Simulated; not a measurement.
# AlGaAs2: further runs on a relaxed guess, part 3 of 4

The task, for AlGaAs2: fit an equation of state.

DFT PBE, scalar-relativistic, plane waves, PAW. The steps go on from the part before.

## Step 10: Changing settings: occupations.method methfessel_paxton, occupations.width 0.025, mixing.algorithm msr1, mixing.beta 0.2

File input.yaml:

```yaml
crystal:
  lattice:
    - [3.9192074126, 2.8e-08, 0.0]
    - [-1.9596037306, 3.394133168, 0.0]
    - [0.0, 0.0, 6.4576470497]
  atoms:
    - { symbol: Al, position: [0.0, 0.0, 0.4989728534] }
    - { symbol: Ga, position: [0.6666666667, 0.3333333333, 0.000973935] }
    - { symbol: As, position: [0.6666666667, 0.3333333333, 0.3750443843] }
    - { symbol: As, position: [0.0, 0.0, 0.8730088272] }
basis:
  ecutwfc: 420
kpoints:
  mp_grid: { grid: [12, 12, 4] }
hamiltonian:
  xc: pbe
scf:
  occupations: { method: methfessel_paxton, width: 0.025 }
  mixing: { algorithm: msr1, beta: 0.2 }
output:
  forces: true
  eigenvalues: true
  stress: true
relax:
  adjacent_minimum: "off"
  f_tol: 0.01
  max_steps: 30
  cell: { stress_tol: 0.1, fix: [volume] }
```

On the command line:

```sh
dft run input.yaml --threads 1 --pin off --max-ram 3072MiB --backend cpu --events-out ev --progress --plain --runs-dir out
```

Log:

```text
Warning: RAYON_NUM_THREADS=1 ignored (pool sized by the plan → 1); use --threads N
Engine: dft, x86_64-unknown-linux-gnu
Pseudopotentials: kind: paw
Pseudopotential: Al, paw, valence charge 3, recommended cutoff 420 eV (normal), Al.paw
Pseudopotential: Ga, paw, valence charge 13, recommended cutoff 420 eV (normal), Ga.paw
Pseudopotential: As, paw, valence charge 15, recommended cutoff 420 eV (normal), As.paw
Functional definition: PBE
  parameter kappa = 0.804
  parameter beta = 0.06672455060314922
  exchange = pbe_x(kappa = kappa, mu = beta*pi^2/3)
  correlation = pbe_c(beta = beta)
Crystal: 4 atoms, lattice volume = 85.902 Å³
Basis set: ecut = 420 eV, 1713 PW (Γ), exchange–correlation on 54×54×90 points (8 copies of the dense FFT grid, shifted against one another)
Bands: 28, of which v1, the nominal top of the filled ones, is band 23 counted from 1 (22 counted from 0)
Symmetry: 6 space group operations
Space group: P3m1 (ITA 156), of the structure as read, at distance tolerance 4.4e-5 Å
k-points: 69 of 576 (time reversal used)
Non-local potential: Al, projectors of the file, l = 0: 2, l = 1: 2, l = 2: 1
Non-local potential: Ga, projectors of the file, l = 0: 2, l = 1: 2, l = 2: 3, l = 3: 1
Non-local potential: As, projectors of the file, l = 0: 2, l = 1: 2, l = 2: 3, l = 3: 1
PAW form: soft (Blöchl's): semilocal exchange-correlation on the pseudo side does not see the compensation charge
PAW one-centre angular grid: Al, 110 points (default); XC on 64 Gauss nodes
PAW one-centre angular grid: Ga, 590 points (default); XC on 64 Gauss nodes
PAW one-centre angular grid: As, 590 points (default); XC on 64 Gauss nodes
Initial density: superposition of atomic densities (neutral atoms: chi_scale 0, normalization atom), corrected by the library's trained network
Initial wavefunctions: pseudopotential atomic-orbital guess
Functional: x = pbe(κ = 0.804, μ = 0.2195149727645171), c = pbe(β = 0.06672455060314922)
SCF iter   1: F=—  HF=-14034.252285 eV  |F-HF|=—  |Δ(HF+E_count)|=         —  Δρ=1.38e-3  dr2=3.35e-3  ethr=1.77e-3  ⟨swp⟩=6.5  Hψ=8578  notcnv=0
preconditioner: auto → Resta (q_TF=auto, 2.459 Å⁻¹)  ε∞=3.6  [insulator: Δε(μ)=1.048 eV  Ē_g=12.782 eV  σ=0.025 eV  W_gap=1.00  n_scr=22 (ndim 8)  ℏωp=20.4 eV  f_vac=0.037  D(μ)=-0.00/eV (n_scr^D=0)  ε∞_Penn≈3.6]
SCF iter   2: F=—  HF=-14034.250572 eV  |F-HF|=—  |Δ(HF+E_count)|=   1.71e-3  S|Δr|=    0.00e0  Δρ=1.02e-3  dr2=1.82e-3  ethr=7.27e-6  ⟨swp⟩=2.0  Hψ=2834  notcnv=0
SCF iter   3: F=—  HF=-14034.250422 eV  |F-HF|=—  |Δ(HF+E_count)|=   1.51e-4  S|Δr|=    0.00e0  Δρ=5.31e-4  dr2=3.79e-4  ethr=3.96e-6  ⟨swp⟩=2.0  Hψ=2777  notcnv=0  defer=1
SCF iter   4: F=—  HF=-14034.250400 eV  |F-HF|=—  |Δ(HF+E_count)|=   2.16e-5  S|Δr|=    0.00e0  Δρ=3.16e-4  dr2=6.73e-5  ethr=8.25e-7  ⟨swp⟩=2.0  Hψ=2312  notcnv=0  defer=1
SCF iter   5: F=—  HF=-14034.250400 eV  |F-HF|=—  |Δ(HF+E_count)|=   7.54e-8  S|Δr|=    0.00e0  Δρ=6.11e-5  dr2=4.32e-6  ethr=1.46e-7  ⟨swp⟩=2.0  Hψ=3451  notcnv=0  defer=2
SCF iter   6: F=—  HF=-14034.250402 eV  |F-HF|=—  |Δ(HF+E_count)|=   2.31e-6  S|Δr|=    0.00e0  Δρ=2.85e-5  dr2=6.19e-7  ethr=9.40e-9  ⟨swp⟩=2.0  Hψ=2760  notcnv=0  defer=2
SCF iter   7: F=—  HF=-14034.250402 eV  |F-HF|=—  |Δ(HF+E_count)|=   1.64e-7  S|Δr|=    0.00e0  Δρ=1.97e-5  dr2=1.92e-7  ethr=1.35e-9  ⟨swp⟩=2.0  Hψ=3073  notcnv=0  defer=2
SCF iter   8: F=-14034.250402 eV  HF=-14034.250402 eV  |F-HF|=9.58e-8  |Δ(HF+E_count)|=   8.03e-8  S|Δr|=    0.00e0  Δρ=1.11e-5  dr2=6.04e-8  ethr=2.17e-10  ⟨swp⟩=7.4  Hψ=8135  notcnv=0
SCF 1 converged in 8 iterations: F = -14034.250402 eV  dr2 = 6.04e-8
relax step   1: F+E_penalty+E_count = -14034.25040220 eV  Δ(F+E_penalty+E_count) = +0.000e0 eV  max|allowed force component| = 1.547e-2 eV/Å  Δτ_max = 0.0000 Å  P = +7.464 GPa  Ω = 85.902 Å³  fix = [volume]  reactions: volume +7.464 GPa  (8 SCF iters, dr2 threshold 1.00e-7 eV, accepted)
Initial density: handed on by an earlier stage of this run
Initial wavefunctions: those handed on with the density
iter 1 solved again at ethr=8.11e-9 eV; its pass at ethr=3.10e-3 eV (dr2=3.73e-6 eV) is discarded
SCF iter   1: F=—  HF=-14034.250419 eV  |F-HF|=—  |Δ(HF+E_count)|=         —  Δρ=8.84e-5  dr2=4.40e-6  ethr=8.11e-9  ⟨swp⟩=2.2  Hψ=9542  notcnv=0
preconditioner: auto → Resta (q_TF=auto, 2.459 Å⁻¹)  ε∞=3.6  [insulator: Δε(μ)=1.068 eV  Ē_g=12.768 eV  σ=0.025 eV  W_gap=1.00  n_scr=22 (ndim 8)  ℏωp=20.4 eV  f_vac=0.037  D(μ)=-0.00/eV (n_scr^D=0)  ε∞_Penn≈3.6]
SCF iter   2: F=—  HF=-14034.250420 eV  |F-HF|=—  |Δ(HF+E_count)|=   1.40e-6  S|Δr|=    0.00e0  Δρ=7.08e-5  dr2=2.80e-6  ethr=8.11e-9  ⟨swp⟩=1.8  Hψ=2009  notcnv=0
SCF iter   3: F=—  HF=-14034.250420 eV  |F-HF|=—  |Δ(HF+E_count)|=   5.78e-7  S|Δr|=    0.00e0  Δρ=1.01e-5  dr2=1.06e-7  ethr=6.08e-9  ⟨swp⟩=2.2  Hψ=2465  notcnv=0
SCF iter   4: F=-14034.250420 eV  HF=-14034.250420 eV  |F-HF|=6.10e-9  |Δ(HF+E_count)|=   2.08e-8  S|Δr|=    0.00e0  Δρ=4.00e-6  dr2=1.21e-8  ethr=3.25e-11  ⟨swp⟩=3.0  Hψ=7766  notcnv=0
SCF 2 converged in 4 iterations: F = -14034.250420 eV  dr2 = 1.21e-8
relax step   2: F+E_penalty+E_count = -14034.25041972 eV  Δ(F+E_penalty+E_count) = -1.752e-5 eV  max|allowed force component| = 2.782e-3 eV/Å  Δτ_max = 0.0011 Å  P = +7.461 GPa  Ω = 85.902 Å³  energy of the carried Pulay correction = +7.495e-17 eV  fix = [volume]  reactions: volume +7.461 GPa  (4 SCF iters, dr2 threshold 1.50e-8 eV, accepted)
Initial wavefunctions: pseudopotential atomic-orbital guess (no wavefunctions were taken with the density)
iter 1 solved again at ethr=1.93e-7 eV; its pass at ethr=3.10e-3 eV (dr2=8.87e-5 eV) is discarded
SCF iter   1: F=—  HF=-14034.250415 eV  |F-HF|=—  |Δ(HF+E_count)|=         —  Δρ=5.07e-6  dr2=2.06e-8  ethr=1.93e-7  ⟨swp⟩=2.5  Hψ=12728  notcnv=0
eigensolver tolerance schedule: the retry pair's looser diagonalisation over-reported the residual by 4299.25 of it (diagonalisation noise at 0.36 of the residual, at the tolerance the schedule requests for it); recorded, not acted on — ethr = c·dr2/N_el stays at c = 1.0e-1
preconditioner: auto → Resta (q_TF=auto, 2.459 Å⁻¹)  ε∞=3.6  [insulator: Δε(μ)=1.068 eV  Ē_g=12.769 eV  σ=0.025 eV  W_gap=1.00  n_scr=22 (ndim 8)  ℏωp=20.4 eV  f_vac=0.037  D(μ)=-0.00/eV (n_scr^D=0)  ε∞_Penn≈3.6]
SCF iter   2: F=—  HF=-14034.250418 eV  |F-HF|=—  |Δ(HF+E_count)|=   2.64e-6  S|Δr|=    0.00e0  Δρ=3.01e-6  dr2=7.69e-9  ethr=4.48e-11  ⟨swp⟩=3.0  Hψ=4015  notcnv=0
SCF iter   3: F=—  HF=-14034.250418 eV  |F-HF|=—  |Δ(HF+E_count)|=  3.64e-11  S|Δr|=    0.00e0  Δρ=1.97e-6  dr2=3.87e-9  ethr=1.67e-11  ⟨swp⟩=2.0  Hψ=2277  notcnv=0
SCF iter   4: F=—  HF=-14034.250418 eV  |F-HF|=—  |Δ(HF+E_count)|=  9.53e-10  S|Δr|=    0.00e0  Δρ=8.92e-7  dr2=9.30e-10  ethr=8.41e-12  ⟨swp⟩=1.0  Hψ=1933  notcnv=0
SCF iter   5: F=-14034.250418 eV  HF=-14034.250418 eV  |F-HF|=7.28e-12  |Δ(HF+E_count)|=  4.07e-10  S|Δr|=    0.00e0  Δρ=2.75e-7  dr2=5.45e-11  ethr=1.00e-12  ⟨swp⟩=3.0  Hψ=7105  notcnv=0
SCF 3 converged in 5 iterations: F = -14034.250418 eV  dr2 = 5.45e-11
relax step   3: F+E_penalty+E_count = -14034.25041796 eV  Δ(F+E_penalty+E_count) = +1.757e-6 eV  max|allowed force component| = 2.790e-3 eV/Å  Δτ_max = 0.0000 Å  P = +7.461 GPa  Ω = 85.902 Å³  fix = [volume]  reactions: volume +7.461 GPa  stress off target by 2.42e-2 GPa on what of the cell is left free  SCF on the basis re-selected at this cell (its energy is not comparable with the rows above)  (5 SCF iters)
basis re-selected at this cell: Δ(F+E_penalty+E_count) = +1.757e-6 eV, ΔP = -0.000 GPa vs the last step (what re-selecting the basis moved, of the pressure what is left beyond the Pulay correction that the steps carried, after the strain that the cell walked since its last selection, with what the two solves' SCF thresholds leave and, on support functions, any second-order correction that the steps lacked; it is no measure of the basis error at this ecutwfc). This SCF's stress stands 2.42e-2 GPa from its target on what of the cell is left free (relax.cell.stress_tol is 1.00e-1 GPa) and its largest allowed force component is 2.79e-3 eV/Å (relax.f_tol is 1.00e-2 eV/Å): within both
SCF converged after 5 iterations
Stability not checked: this state was not tested for a lower state beside it, because cold or Methfessel-Paxton smearing, or corrected tetrahedra, fill the levels in a way that the test cannot read (fill_not_monotonic; see scf.lower_state_search)
Free energy (F): -14034.250418 eV
Harris-Foulkes:  -14034.250418 eV  (|F-HF|=7.28e-12)
Internal energy: -14034.250418 eV  (E = F + TS)
E sigma→0 (E₀):  -14034.250418 eV
Fermi energy:    8.594196 eV
Step filling:    the computed levels leave a gap of 1.0679 eV = 42.7 smearing widths at the electron count; against every level under it full and every level over it empty, smearing changes F+E_penalty+E_count by +2.60e-200 meV and its σ→0 estimate by -5.91e-198 meV
--- Per-component energies (eV) ---
  E_band       = -558.897615
  E_kinetic    = 349.431630
  E_local      = -6277.760238  (includes V_loc(G=0)·N_el)
  E_nonlocal   = -905.451489
  E_hartree    = 3237.245343
  E_xc         = -269.087528
  E_vxc        = -247.958000  (∫ρ·V_xc dr)
  E_paw        = -6127.298054  (= ΣΔE_a)
  E_vpaw       = 48.349945  (= ΣTr[D̂ρ^β])
  E_aug_tail   = -0.000104  (compensation charges beyond the density's cutoff)
  E_ewald      = -4041.329978
  E_smearing   = 0.000000  (= −TS)
  E_closure    = -0.000000  (closes the sum)
  Σ components = -14034.250418   (vs F -14034.250418, Δ=0.00e0)
--- Forces (eV/Å), atoms counted from 1 ---
  atom   1  Al     0.00000000    -0.00000000     0.00210756
  atom   2  Ga    -0.00000000     0.00000000     0.00198981
  atom   3  As    -0.00000000     0.00000000    -0.00279076
  atom   4  As     0.00000000    -0.00000000    -0.00130949
  max |Σ_I F_I| component: 2.88e-6 eV/Å
--- Stress (GPa, compression-positive) ---
        7.473241      -0.000000       0.000000
        0.000000       7.473241       0.000000
        0.000000       0.000000       7.436971
  P = ⅓ Tr σ = 7.4612 GPa (74.612 kbar)
--- Band table (eV; the first three rows and the last of 69) ---
  k-point 0: bands = ["-26.9408", "-26.9408", "-26.9216", "-26.9175", "-26.9175", "-26.7827", "-26.7680", "-26.7680", "-26.7462", "-26.7462", "-6.7687", "-6.7076", "-6.7076", "-6.6310", "-6.6310", "-4.7331", "-2.9832", "1.5375", "6.8418", "6.8418", "7.8255", "8.0600", "8.0600", "9.1280", "10.1468", "11.8194", "11.8194", "12.2478"]
  k-point 1: bands = ["-26.9408", "-26.9408", "-26.9216", "-26.9175", "-26.9175", "-26.7827", "-26.7680", "-26.7680", "-26.7462", "-26.7462", "-6.7694", "-6.7076", "-6.7076", "-6.6311", "-6.6311", "-4.5628", "-3.3504", "2.2683", "6.1965", "6.9744", "6.9744", "7.8519", "7.8519", "9.5447", "10.9126", "11.9987", "11.9987", "12.3858"]
  k-point 2: bands = ["-26.9408", "-26.9408", "-26.9216", "-26.9175", "-26.9175", "-26.7827", "-26.7680", "-26.7680", "-26.7462", "-26.7462", "-6.7701", "-6.7076", "-6.7076", "-6.6311", "-6.6311", "-4.2096", "-3.8710", "3.7108", "4.3388", "7.2248", "7.2248", "7.5299", "7.5299", "9.9187", "10.5900", "12.3933", "12.3933", "12.6611"]
  k-point 68: bands = ["-26.9400", "-26.9397", "-26.9205", "-26.9178", "-26.9177", "-26.7815", "-26.7685", "-26.7683", "-26.7452", "-26.7451", "-6.8019", "-6.7088", "-6.6842", "-6.6377", "-6.6339", "-2.5139", "-2.3209", "1.2819", "2.2343", "4.0889", "4.1648", "6.3871", "6.4073", "10.1381", "10.8255", "12.3500", "13.0278", "14.7038"]
--- Relaxed structure (2 steps of the walk, 2 accepted, 1 SCFs on fresh bases) ---
  F+E_penalty+E_count = -14034.25041796 eV   max|allowed force component| = 2.790e-3 eV/Å   (the final SCF, on the basis selected at the relaxed cell)
  cell:  # Å, volume = 85.9016 Å³
    - [3.9183144337785465, 2.802322517593446e-8, 5.725187675008345e-20]
    - [-1.959157241158098, 3.3933598256558475, -2.363988969510432e-28]
    - [9.433346402398108e-20, 5.446345129761089e-20, 6.460590763992806]
  atoms:
    - { symbol: Al, position: [-2.7738424445509755e-17, 8.57558500646266e-21, 0.49909464837249384] }
    - { symbol: Ga, position: [0.6666666666666665, 0.33333333333333326, 0.001101725208790675] }
    - { symbol: As, position: [0.6666666666666665, 0.33333333333333326, 0.37486980384332236] }
    - { symbol: As, position: [-2.776613778223672e-17, -5.281083271195312e-21, 0.8729338224753931] }
```

It took 41 s on 1 thread of Intel Xeon Platinum 8488C (Sapphire Rapids), shared host; peak memory 0.49 GiB.

| run | ending | energy change | pressure (GPa) | gap (eV) | force (eV/Å) | cycles | time |
| --- | --- | --- | --- | --- | --- | --- | --- |
| step 9 | converged | 0 | 7.5 | 1.07 | 0.00 | - | 41 s |
| variant | converged | 0.0 meV/atom (σ→0) | 7.5 | 1.07 | 0.00 | 17 | 41 s |

The changed input (smearing and mixing) leaves the energy the same to the digits printed.

## Step 11: The cell scaled to 1.10 of its volume

File input.yaml:

```yaml
crystal:
  lattice:
    - [4.1774198334, 2.98e-08, 0.0]
    - [-2.0887099425, 3.6177516831, 0.0]
    - [0.0, 0.0, 6.8707768601]
  atoms:
    - { symbol: Al, position: [0.0, 0.0, 0.4986500019] }
    - { symbol: Ga, position: [0.6666666667, 0.3333333333, 0.0005427349] }
    - { symbol: As, position: [0.6666666667, 0.3333333333, 0.3757917721] }
    - { symbol: As, position: [0.0, 0.0, 0.8730154911] }
basis:
  ecutwfc: 420
kpoints:
  mp_grid: { grid: [12, 12, 4] }
hamiltonian:
  xc: pbe
scf:
  occupations: { method: gaussian, width: 0.02 }
output:
  forces: true
  stress: true
  eigenvalues: true
relax:
  adjacent_minimum: "off"
  f_tol: 0.01
  max_steps: 30
  cell: { stress_tol: 0.1, fix: [volume] }
```

On the command line:

```sh
dft run input.yaml --threads 1 --pin off --max-ram 3072MiB --backend cpu --events-out ev --progress --plain --runs-dir out
```

Log, shortened:

```text
[...]
relax step   3: F+E_penalty+E_count = -14034.27475078 eV  Δ(F+E_penalty+E_count) = +9.097e-7 eV  max|allowed force component| = 4.298e-3 eV/Å  Δτ_max = 0.0000 Å  P = -4.889 GPa  Ω = 103.837 Å³  fix = [volume]  reactions: volume -4.889 GPa  stress off target by 2.88e-2 GPa on what of the [...]
SCF converged after 5 iterations
Free energy (F): -14034.274751 eV
[...]
E sigma→0 (E₀):  -14034.274751 eV
[...]
    - [-2.0892298238688385, 3.618652144022899, 3.7778881401185966e-20]
    - [-1.2427300911078298e-19, -1.5432012791435162e-27, 6.867357854318629]
  atoms:
    - { symbol: Al, position: [-2.777305981763079e-17, -5.843834988563065e-29, 0.498533428220076] }
    - { symbol: Ga, position: [0.6666666666666665, 0.33333333333333326, 0.000307632613566539] }
    - { symbol: As, position: [0.6666666666666665, 0.33333333333333326, 0.3761409219579899] }
    - { symbol: As, position: [-2.7755196739462343e-17, 1.2636826389955268e-30, 0.8730180172083672] }
```

Wall time 41 s (1 thread of Intel Xeon Platinum 8488C (Sapphire Rapids), shared host); peak memory 0.53 GiB.

## Step 12: Variant: ecutwfc 550 eV, scf.algorithm direct_min, f_tol 0.02, max_displacement 0.1

input.yaml, as its differences from that of step 11:

```diff
@@ -11,3 +11,3 @@
 basis:
-  ecutwfc: 420
+  ecutwfc: "550 eV"
 kpoints:
@@ -18,10 +18,12 @@
   occupations: { method: gaussian, width: 0.02 }
+  algorithm: direct_min
 output:
   forces: true
+  eigenvalues: true
   stress: true
-  eigenvalues: true
 relax:
   adjacent_minimum: "off"
-  f_tol: 0.01
+  f_tol: 0.02
   max_steps: 30
   cell: { stress_tol: 0.1, fix: [volume] }
+  max_displacement: 0.1
```

On the command line:

```sh
dft run input.yaml --threads 1 --pin off --max-ram 3072MiB --backend cpu --events-out ev --progress --plain --runs-dir out
```

Log, shortened:

```text
Warning: RAYON_NUM_THREADS=1 ignored (pool sized by the plan → 1); use --threads N
[...]
Pseudopotentials: kind: paw
Pseudopotential: Al, paw, valence charge 3, recommended cutoff 420 eV (normal), Al.paw
Pseudopotential: Ga, paw, valence charge 13, recommended cutoff 420 eV (normal), Ga.paw
Pseudopotential: As, paw, valence charge 15, recommended cutoff 420 eV (normal), As.paw
Functional definition: PBE
[...]
Crystal: 4 atoms, lattice volume = 103.837 Å³
[...]
  cell:  # Å, volume = 103.8371 Å³
    - [4.177419833401525, 2.979563687390589e-8, 0.0]
    - [-2.0887099425045412, 3.6177516831008605, 0.0]
    - [0.0, 0.0, 6.8707768601]
  atoms:
    - { symbol: Al, position: [-2.775557561562891e-17, 0.0, 0.4986500018999999] }
    - { symbol: Ga, position: [0.6666666666666666, 0.3333333333333333, 0.0005427349] }
    - { symbol: As, position: [0.6666666666666666, 0.3333333333333333, 0.3757917720999999] }
    - { symbol: As, position: [-2.775557561562891e-17, 0.0, 0.8730154911] }
```

Wall time 1.9 min (1 thread of Intel Xeon Platinum 8488C (Sapphire Rapids), shared host); peak memory 0.84 GiB.

| run | ending | energy change | pressure (GPa) | gap (eV) | force (eV/Å) | cycles | time |
| --- | --- | --- | --- | --- | --- | --- | --- |
| step 11 | converged | 0 | -4.9 | 0.11 | 0.00 | - | 41 s |
| variant | converged | -0.8 meV/atom | -4.9 | 0.11 | 0.02 | - | 1.9 min |

Changing the cutoff, solver, convergence setting and walk settings moves the energy by -0.8 meV/atom.

(Part 3 of 4 ends here.)
